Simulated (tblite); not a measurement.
**CH4GeNS2Sb (SMILES [H]/N=[C]1\[S][GeH2][S][SbH]1), step by step**

Wanted: a structure relaxation (GFN1-xTB), then vibrational wavenumbers, then energy and one-electron properties (GFN1-xTB), then energy and one-electron properties (GFN1-xTB) of CH4GeNS2Sb. 

The calculation is run with tblite 0.8.0.

8 further runs of the same task are left out: 8 set aside as unsound or not needed.

### 1 The system as given

The species is CH4GeNS2Sb (10 atoms), meant as a singlet with charge 0. As SMILES, `[H]/N=[C]1\[S][GeH2][S][SbH]1`. Geometry: a rough force-field guess. This is one conformer, not always the lowest. The run starts from this shape.

Bond lengths: N1–C2 1.320 Å, C2–S3 1.782 Å, S3–Ge4 2.110 Å, Ge4–S5 2.210 Å, C2–Sb6 2.155 Å, S5–Sb6 2.461 Å, N1–H7 0.980 Å, Ge4–H8 1.561 Å, Ge4–H9 1.627 Å, Sb6–H10 1.742 Å. Some angles: N1–C2–S3 119.6°, N1–C2–Sb6 121.7°, S3–C2–Sb6 118.6°, C2–S3–Ge4 89.0°, S3–Ge4–S5 110.0°, Ge4–S5–Sb6 93.6°, C2–Sb6–S5 93.6°, C2–N1–H7 122.2°, S3–Ge4–H8 110.3°, S3–Ge4–H9 110.8°.

### 2 A geometry optimisation at GFN1-xTB (ALPB chcl3) (run 1)

script.py reads:

```python
# GFN1-xTB geometry optimisation
import json
import numpy as np
from tblite.interface import Calculator
from tblite.interface import symbols_to_numbers
from scipy.optimize import minimize

geometry = """
N      1.748300    -1.011000    -1.040200
C      1.240700    -0.159300    -0.168600
S      0.730700    -0.740200     1.436500
Ge    -1.243800    -0.154200     0.979400
S     -1.289100     1.986200     0.432700
Sb     0.910600     1.910500    -0.669200
H      1.859700    -1.963200    -0.835800
H     -1.785100    -0.974500    -0.233400
H     -2.225000    -0.381600     2.257000
H      0.136000     1.436100    -2.155500
"""
lines = [l.split() for l in geometry.strip().splitlines()]
symbols = [l[0] for l in lines]
numbers = np.array(symbols_to_numbers(symbols))
positions = np.array([l[1:4] for l in lines], float) / 0.5291772

tb = Calculator("GFN1-xTB", numbers, positions, charge=0, uhf=0)
tb.set("verbosity", 0)
tb.set("accuracy", 0.1)
tb.add("alpb-solvation", "chcl3")
last, frames, energies, grads = [None], [], [], []

def fun(x):
    tb.update(x.reshape(-1, 3))
    last[0] = tb.singlepoint(last[0])
    return float(last[0].get('energy')), last[0].get('gradient').ravel()

def show(x):
    e, g = fun(x)
    frames.append(x.reshape(-1, 3).tolist())
    energies.append(e)
    grads.append(g.reshape(-1, 3).tolist())
    print(f"{len(energies) - 1:4d} {e:16.9f} {np.abs(g).max():12.3e} {np.linalg.norm(g):12.3e}")

print("step      energy/Eh       max grad     grad norm")
show(positions.ravel())
opt = minimize(fun, positions.ravel(), jac=True, method="BFGS", callback=show, options={"gtol": 0.0001, "maxiter": 500})
print("converged:", opt.success, "-", opt.message)
fun(opt.x)
result = last[0]
final = opt.x.reshape(-1, 3)
print("final geometry (angstrom)")
for s, p in zip(symbols, final * 0.529177210903):
    print(f"{s:<2} {p[0]:12.6f} {p[1]:12.6f} {p[2]:12.6f}")
print(f"total energy: {result.get('energy') * 2625.4996:.8f} kJ/mol")
eps = np.atleast_2d(result.get("orbital-energies")) * 27.211386
occ = np.atleast_2d(result.get("orbital-occupations"))
filled = occ.sum(axis=0) if eps.shape[0] == 1 else occ[0]
homo = np.nonzero(filled > 0.5)[0].max()
print("  MO   occupation   energy/eV")
for i in range(max(0, homo - 4), min(eps.shape[1], homo + 5)):
    print(f"{i + 1:4d} {filled[i]:10.4f} {eps[0, i]:12.4f}")
mu = result.get("dipole") * 2.541746
print(f"|mu|: {np.linalg.norm(mu):.4f} D, components " + " ".join(f"{c:.4f}" for c in mu))
q = result.get("charges")
print("Charges:", " ".join(f"{s}{i + 1}={c:+.4f}" for i, (s, c) in enumerate(zip(symbols, q))))
out = {k: np.asarray(result.get(k)).tolist() for k in ("energy", "gradient", "charges", "dipole", "orbital-energies", "orbital-occupations")}
out.update(symbols=symbols, positions=(positions * 0.529177210903).tolist(), final=final.tolist(), frames=frames, step_energies=energies, grads=grads, success=bool(opt.success))
json.dump(out, open("results.json", "w"))
```

Command:

```
$ python script.py
```

Log:

```text
step      energy/Eh       max grad     grad norm
   0    -19.122612499    9.091e-02    1.512e-01
   1    -19.134366404    3.455e-02    6.910e-02
   2    -19.138208719    1.992e-02    4.481e-02
   3    -19.141441280    1.067e-02    2.130e-02
   4    -19.141810323    7.384e-03    1.709e-02
   5    -19.142423055    6.385e-03    1.306e-02
   6    -19.143096278    5.047e-03    1.391e-02
   7    -19.143297501    5.118e-03    1.327e-02
   8    -19.143646573    4.594e-03    1.234e-02
   9    -19.144182699    6.073e-03    1.303e-02
  10    -19.144618670    7.086e-03    1.381e-02
  11    -19.144832820    5.462e-03    1.142e-02
  12    -19.145052342    4.403e-03    9.130e-03
  13    -19.145210490    4.233e-03    9.926e-03
  14    -19.145439711    4.701e-03    1.210e-02
  15    -19.145710298    4.962e-03    1.346e-02
[... 73 lines of this table left out ...]
  89    -19.156311172    7.032e-04    1.158e-03
  90    -19.156314683    5.737e-04    1.011e-03
  91    -19.156317418    6.237e-04    1.153e-03
  92    -19.156319390    4.916e-04    9.822e-04
  93    -19.156322282    4.197e-04    9.330e-04
  94    -19.156324329    4.475e-04    7.639e-04
  95    -19.156325218    2.574e-04    4.531e-04
  96    -19.156325502    5.117e-05    1.363e-04
converged: True - Optimization terminated successfully.
final geometry (angstrom)
N      2.381090    -0.637068    -0.743920
C      1.248713    -0.261253    -0.342283
S      0.197544    -1.380247     0.524880
Ge    -1.568581    -0.190338     1.009878
S     -1.182178     1.891178     0.441913
Sb     0.849722     1.791293    -0.826628
H      2.603646    -1.610227    -0.538157
H     -2.763925    -0.718898     0.311872
H     -1.831059    -0.243574     2.465322
H      0.148028     1.307934    -2.299978
total energy: -50294.92494291 kJ/mol
  MO   occupation   energy/eV
  13     2.0000     -12.4014
  14     2.0000     -11.9430
  15     2.0000     -11.5864
  16     2.0000     -11.4708
  17     2.0000     -11.3207
  18     0.0000      -7.3319
  19     0.0000      -6.7417
  20     0.0000      -5.8494
  21     0.0000      -5.3080
|mu|: 1.1315 D, components 1.0952 -0.1675 0.2297
Charges: N1=-0.4506 C2=+0.1722 S3=-0.1195 Ge4=+0.2178 S5=-0.1844 Sb6=+0.2989 H7=+0.2172 H8=-0.0496 H9=-0.0486 H10=-0.0533
```

Run time: 1.7 s. Hardware: 1 thread of Arm Neoverse V1, shared host.

The path in brief:

```
step  energy from the first frame kept (eV)  largest force (eV/Å)
   0                                 0.0000                5.0364
   4                                -0.5224                0.4362
   8                                -0.5724                0.3349
  12                                -0.6106                0.2337
  16                                -0.6371                0.3921
  20                                -0.6785                0.4396
  24                                -0.7301                0.4407
  28                                -0.7980                0.5253
  32                                -0.8394                0.3613
  36                                -0.8654                0.3000
  40                                -0.8893                0.2608
  44                                -0.9015                0.3861
  48                                -0.9091                0.0931
  52                                -0.9126                0.0683
  56                                -0.9132                0.0360
  60                                -0.9136                0.0213
  64                                -0.9138                0.0219
  68                                -0.9142                0.0316
  72                                -0.9145                0.0371
  76                                -0.9155                0.0609
  80                                -0.9160                0.0429
  84                                -0.9167                0.0331
  88                                -0.9169                0.0365
  92                                -0.9172                0.0282
  96                                -0.9174                0.0035
```

After the run. Bond lengths: N1–C2 1.259 Å, C2–S3 1.763 Å, S3–Ge4 2.184 Å, Ge4–S5 2.192 Å, C2–Sb6 2.146 Å, S5–Sb6 2.397 Å, N1–H7 1.019 Å, Ge4–H8 1.482 Å, Ge4–H9 1.480 Å, Sb6–H10 1.702 Å. Some angles: N1–C2–S3 120.2°, N1–C2–Sb6 112.4°, S3–C2–Sb6 127.4°, C2–S3–Ge4 104.2°, S3–Ge4–S5 108.5°, Ge4–S5–Sb6 104.3°, C2–Sb6–S5 94.5°, C2–N1–H7 114.6°, S3–Ge4–H8 110.7°, S3–Ge4–H9 110.0°.

### 3 Vibrational wavenumbers at GFN1-xTB (ALPB chcl3) (run 2)

input.xyz reads:

```xyz
10

N      2.381090    -0.637068    -0.743920
C      1.248713    -0.261253    -0.342283
S      0.197544    -1.380247     0.524880
Ge    -1.568581    -0.190338     1.009878
S     -1.182178     1.891178     0.441913
Sb     0.849722     1.791293    -0.826628
H      2.603646    -1.610227    -0.538157
H     -2.763925    -0.718898     0.311872
H     -1.831059    -0.243574     2.465322
H      0.148028     1.307934    -2.299978
```

run.py reads:

```python
# GFN1-xTB harmonic vibrations
import json
import numpy as np
from tblite.interface import Calculator
from tblite.interface import symbols_to_numbers
from ase.data import atomic_masses

symbols = list(map(str, np.loadtxt("input.xyz", skiprows=2, usecols=0, dtype=str, ndmin=1)))
numbers = np.array(symbols_to_numbers(symbols))
positions = np.loadtxt("input.xyz", skiprows=2, usecols=(1, 2, 3), ndmin=2) / 0.529177210903

calc = Calculator("GFN1-xTB", numbers, positions, charge=0, uhf=0)
calc.set("verbosity", 0)
calc.set("accuracy", 0.1)
calc.add("alpb-solvation", "chcl3")
wfn = calc.singlepoint()
h = 0.005  # bohr
n = positions.size
H, D = np.zeros((n, n)), np.zeros((n, 3))
for a in range(n):
    g, d = [], []
    for sign in (1, -1):
        x = positions.ravel().copy()
        x[a] += sign * h
        calc.update(x.reshape(-1, 3))
        y = calc.singlepoint()
        g.append(y.get('gradient').ravel())
        d.append(y.get('dipole'))
    H[a], D[a] = (g[0] - g[1]) / (2 * h), (d[0] - d[1]) / (2 * h)
mass = np.repeat(atomic_masses[numbers], 3)
H = (H + H.T) / 2 / np.sqrt(np.outer(mass, mass))
# project out translations and rotations
com = positions - atomic_masses[numbers] @ positions / atomic_masses[numbers].sum()
T = [np.tile(v, len(numbers)) for v in np.eye(3)] + [np.cross(com, v).ravel() for v in np.eye(3)]
U, sv, _ = np.linalg.svd((np.array(T) * np.sqrt(mass)).T)
Q = U[:, (sv > 1e-3 * sv.max()).sum():]
w, V = np.linalg.eigh(Q.T @ H @ Q)
freq = np.sign(w) * np.sqrt(np.abs(w)) * 5140.487
inten = (((Q @ V).T / np.sqrt(mass)) @ D) ** 2
inten = inten.sum(axis=1) * 974.88
print(f"E = {wfn.get('energy'):.8f} Eh, max gradient {np.abs(wfn.get('gradient')).max():.2e} Eh/bohr")
print("mode   frequency/cm^-1   IR/(km/mol)")
for i, (v, s) in enumerate(zip(freq, inten), 1):
    print(f"{i:4d} {v:14.2f} {s:14.3f}")
zpe = freq[freq > 0].sum() / 2 / 219474.63
print(f"imaginary modes: {(freq < -10).sum()}, zero-point energy {zpe:.6f} Eh = {zpe * 627.5095:.4f} kcal/mol")
out = {k: np.asarray(wfn.get(k)).tolist() for k in ("energy", "gradient", "charges", "dipole", "orbital-energies", "orbital-occupations")}
out.update(symbols=symbols, positions=(positions * 0.529177210903).tolist(), frequencies=freq.tolist(), intensities=inten.tolist(), zpe=zpe)
json.dump(out, open("results.json", "w"))
```

Command:

```
$ python run.py
```

Log:

```text
E = -19.15632550 Eh, max gradient 5.13e-05 Eh/bohr
mode   frequency/cm^-1   IR/(km/mol)
   1          35.07          5.241
   2          59.91          0.121
   3         149.63          0.607
   4         236.34         15.235
   5         259.56         14.091
   6         315.36          4.831
   7         362.25         16.134
   8         385.77         15.237
   9         424.60         79.009
  10         476.58         78.300
  11         498.87         61.976
  12         595.30          2.327
  13         600.52         53.015
  14         634.42         50.229
  15         681.80        229.757
  16         816.73         67.885
  17         830.35        189.930
  18         869.61        299.739
  19        1181.85        429.362
  20        1636.42        402.044
  21        1825.89        945.666
  22        2179.38        592.559
  23        2225.95        338.352
  24        3375.89         25.969
imaginary modes: 0, zero-point energy 0.047062 Eh = 29.5321 kcal/mol
```

It took 0.7 s on 1 thread of Arm Neoverse V1, shared host.

### 4 The charge distribution at GFN1-xTB (ALPB chcl3) (run 3)

geom.xyz reads:

```xyz
10

N      2.381090    -0.637068    -0.743920
C      1.248713    -0.261253    -0.342283
S      0.197544    -1.380247     0.524880
Ge    -1.568581    -0.190338     1.009878
S     -1.182178     1.891178     0.441913
Sb     0.849722     1.791293    -0.826628
H      2.603646    -1.610227    -0.538157
H     -2.763925    -0.718898     0.311872
H     -1.831059    -0.243574     2.465322
H      0.148028     1.307934    -2.299978
```

job.py reads:

```python
import json
import numpy as np
from tblite.interface import Calculator
from tblite.interface import symbols_to_numbers

symbols = list(map(str, np.loadtxt("geom.xyz", skiprows=2, usecols=0, dtype=str, ndmin=1)))
numbers = np.array(symbols_to_numbers(symbols))
positions = np.loadtxt("geom.xyz", skiprows=2, usecols=(1, 2, 3), ndmin=2) / 0.5291772

def run(charge, uhf):
    calculator = Calculator("GFN1-xTB", numbers, positions, charge=charge, uhf=uhf)
    calculator.add("spin-polarization", 1.0)
    calculator.add("alpb-solvation", "chcl3")
    return calculator.singlepoint()

states = [[0, 0], [0, 2], [0, 4]]  # charge, unpaired electrons
runs = [run(q, n) for q, n in states]
e = np.array([x.get('energy') for x in runs])
for (q, n), x in zip(states, e):
    print(f"charge {q:+d}, {n} unpaired: E = {x:.8f} Eh, relative {(x - e[0]) * 627.5095:.4f} kcal/mol")
out = {k: np.asarray(runs[0].get(k)).tolist() for k in ("energy", "gradient", "charges", "dipole", "orbital-energies", "orbital-occupations")}
out.update(symbols=symbols, positions=(positions * 0.529177210903).tolist(), state_energies=e.tolist(), state_charges=[x.get("charges").tolist() for x in runs])
json.dump(out, open("results.json", "w"))
```

Command:

```
$ python job.py
```

Log:

```text
------------------------------------------------------------
  cycle        total energy    energy error   density error
------------------------------------------------------------
      1     -18.73357961085  -1.8834310E+01   3.7992143E-01
      2     -18.77256190791  -3.8982297E-02   2.6358090E-01
      3     -19.03299131233  -2.6042940E-01   1.4616648E-01
[... 8 lines of this table left out ...]
     12     -19.15632550193  -3.6231995E-09   3.3262022E-06
------------------------------------------------------------

 total:                                   0.014 sec
------------------------------------------------------------
  cycle        total energy    energy error   density error
------------------------------------------------------------
      1     -18.49695303546  -1.8597683E+01   4.5140313E-01
      2     -18.15651431388   3.4043872E-01   3.3543699E-01
      3     -18.73961420628  -5.8309989E-01   2.3142694E-01
[... 12 lines of this table left out ...]
     16     -19.01885728841  -1.2706778E-09   8.7511787E-06
------------------------------------------------------------

 total:                                   0.017 sec
------------------------------------------------------------
  cycle        total energy    energy error   density error
------------------------------------------------------------
      1     -18.28829269516  -1.8389023E+01   4.6814766E-01
      2     -17.26187441548   1.0264183E+00   4.1810121E-01
      3     -18.39849559022  -1.1366212E+00   2.9422368E-01
[... 14 lines of this table left out ...]
     18     -18.85138790674  -1.9859563E-09   8.6757423E-06
------------------------------------------------------------

 total:                                   0.019 sec
charge +0, 0 unpaired: E = -19.15632550 Eh, relative 0.0000 kcal/mol
charge +0, 2 unpaired: E = -19.01885729 Eh, relative 86.2626 kcal/mol
charge +0, 4 unpaired: E = -18.85138791 Eh, relative 191.3512 kcal/mol
```

Wall time 0.2 s (1 thread of Arm Neoverse V1, shared host).

Atomic charges (e):

```
atom  Mulliken
  N1    -0.451
  C2    +0.172
  S3    -0.120
 Ge4    +0.218
  S5    -0.184
 Sb6    +0.299
  H7    +0.217
  H8    -0.050
  H9    -0.049
 H10    -0.053
```

### 5 The charge distribution at GFN1-xTB (run 4)

Edit geom.xyz of step 4 so:

```diff
@@ -1,3 +1,3 @@
 10
-
+start geometry
 N      2.381090    -0.637068    -0.743920
```

calc.py reads:

```python
import json
import numpy as np
from tblite.interface import Calculator
from tblite.interface import symbols_to_numbers

symbols = list(map(str, np.loadtxt("geom.xyz", skiprows=2, usecols=0, dtype=str, ndmin=1)))
numbers = np.array(symbols_to_numbers(symbols))
positions = np.loadtxt("geom.xyz", skiprows=2, usecols=(1, 2, 3), ndmin=2) / 0.5291772

def energy(solvent=None):
    calculator = Calculator("GFN1-xTB", numbers, positions, charge=0, uhf=0)
    calculator.set("verbosity", 0)
    if solvent:
        calculator.add("alpb-solvation", solvent)
    return calculator.singlepoint()

wfn = energy()
solvents = ["furane", "dmso", "hexadecane", "aniline", "ethylacetate", "dioxane"]
runs = [energy(s) for s in solvents]
print(f"gas phase: E = {wfn.get('energy'):.8f} Eh, dipole {np.linalg.norm(wfn.get('dipole')) * 2.541746:.3f} D")
print("solvent          dG(solv)/kcal/mol   dipole/D")
for s, x in zip(solvents, runs):
    print(f"{s:<14} {(x.get('energy') - wfn.get('energy')) * 627.5095:12.4f} {np.linalg.norm(x.get('dipole')) * 2.541746:12.3f}")
out = {k: np.asarray(wfn.get(k)).tolist() for k in ("energy", "gradient", "charges", "dipole", "orbital-energies", "orbital-occupations")}
out.update(symbols=symbols, positions=(positions * 0.529177210903).tolist(), state_energies=[float(x.get("energy")) for x in runs], state_dipoles=[float(np.linalg.norm(x.get("dipole"))) for x in runs])
json.dump(out, open("results.json", "w"))
```

Command:

```
$ python calc.py
```

Log:

```text
gas phase: E = -19.14195761 Eh, dipole 1.302 D
solvent          dG(solv)/kcal/mol   dipole/D
furane              -8.9450        1.216
dmso                -9.1975        1.326
hexadecane          -7.0253        1.316
aniline             -8.3426        1.252
ethylacetate        -8.8090        1.276
dioxane             -9.6564        1.183
```

It took 0.2 s on 1 thread of Arm Neoverse V1, shared host.

Atomic charges (e):

```
atom  Mulliken
  N1    -0.418
  C2    +0.169
  S3    -0.122
 Ge4    +0.216
  S5    -0.177
 Sb6    +0.292
  H7    +0.205
  H8    -0.053
  H9    -0.051
 H10    -0.061
```

### 6 What came out

```
                                        quantity         value
        run 1, GFN1-xTB: total energy at the end  -19.15633 Eh
                  run 1, GFN1-xTB: dipole moment        1.13 D
                    run 1, GFN1-xTB: HOMO energy     -11.32 eV
                    run 1, GFN1-xTB: LUMO energy      -7.33 eV
                  run 1, GFN1-xTB: HOMO–LUMO gap       3.99 eV
       run 2, GFN1-xTB: largest force on an atom    0.003 eV/Å
     run 2, GFN1-xTB: lowest harmonic wavenumber       35 cm⁻¹
    run 2, GFN1-xTB: highest harmonic wavenumber     3376 cm⁻¹
              run 2, GFN1-xTB: zero-point energy  123.6 kJ/mol
                   run 4, GFN1-xTB: total energy  -19.14196 Eh
                  run 4, GFN1-xTB: dipole moment        1.30 D
                    run 4, GFN1-xTB: HOMO energy     -11.26 eV
                    run 4, GFN1-xTB: LUMO energy      -7.25 eV
                  run 4, GFN1-xTB: HOMO–LUMO gap       4.01 eV
       run 4, GFN1-xTB: largest force on an atom    0.123 eV/Å
energy change from gas to solvent at fixed shape     -0.391 eV
```

**Reading.** The solvent model (ALPB, chcl3) lowers the energy by 0.39 eV (−37.7 kJ/mol) at the same shape. The optimisation (run 1, GFN1-xTB) took 96 steps and changed the energy by -0.917 eV. Mulliken charges (run 1, GFN1-xTB) run from -0.45 on N1 to +0.30 on Sb6. All 24 modes (run 2, GFN1-xTB) are real, so the shape is a minimum at this level. Mulliken charges (run 3, GFN1-xTB) run from -0.45 on N1 to +0.30 on Sb6.
